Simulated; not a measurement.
# Al3Ir: the cost of one run

Program: an electronic-structure code. Level of theory: DFT, r2SCAN, no spin polarisation, plane waves, PAW. These are calculated values, not measurements.

### Step 1. The structure

It takes space group Pm-3m (No. 221, cubic). Conventional cell: a = 3.786 Å, b = 3.786 Å, c = 3.786 Å, α = 90.00°, β = 90.00°, γ = 90.00°. Around Ir (site symmetry m-3m) lie 12 Al at 2.68 Å. Al (site symmetry 4/mmm) is surrounded by 4 Ir at 2.68 Å and 8 Al at 2.68 Å.

Coordinates:

```
Ir Al
1.0
     3.78613    0.00000    0.00000
     0.00000    3.78613    0.00000
     0.00000    0.00000    3.78613
Ir Al
1 3
Direct
  0.00000 0.00000 0.00000
  0.00000 0.50000 0.50000
  0.50000 0.00000 0.50000
  0.50000 0.50000 0.00000
```

Its first density is an earlier solution for the same cell, read from a checkpoint.

### Step 2. Self-consistent run

The input, input.yaml:

```yaml
crystal:
  lattice:
    - [3.786129, 0.0, 0.0]
    - [0.0, 3.786129, 0.0]
    - [0.0, 0.0, 3.786129]
  atoms:
    - { symbol: Ir, position: [0.0, 0.0, 0.0] }
    - { symbol: Al, position: [0.0, 0.5, 0.5] }
    - { symbol: Al, position: [0.5, 0.0, 0.5] }
    - { symbol: Al, position: [0.5, 0.5, 0.0] }
  symmetry: { tolerance: 0.0003 }
kpoints:
  mp_grid: { grid: [9, 9, 9], shift: [0, 0, 0] }
  band_path:
    path:
      - [0.0, 0.0, 0.0]
      - [0.0, 0.5, 0.0]
      - [0.5, 0.5, 0.0]
      - [0.0, 0.0, 0.0]
      - [0.5, 0.5, 0.5]
      - [0.0, 0.5, 0.0]
      - [0.5, 0.5, 0.5]
      - [0.5, 0.5, 0.0]
    npoints: 8
magnetization:
  spin_polarized: false
scf:
  occupations: { method: fermi_dirac, width: 0.0889 }
  lower_state_search: "off"
  max_iter: 200
hamiltonian:
  pseudopotentials: { kind: paw }
  xc: r2scan
basis:
  ecutwfc: 500
  fft_grid_basis: typed
output:
  forces: true
  stress: true
  eigenvalues: true
  bader: true
  populations: true
  elf: true
  write_potential: true
  volumetric_format: npy
  dos:
    e_range: [-12, 8]
    de: 0.05
    projected: { site_lists: { Al: [Al], Ir: [Ir] } }
checkpoint:
  read: saved_state
```

**Question.** How long does this run take on 1 thread of an Arm CPU, shared host, and how much memory does it need?

About 44 s, with a peak of 0.45 GiB.
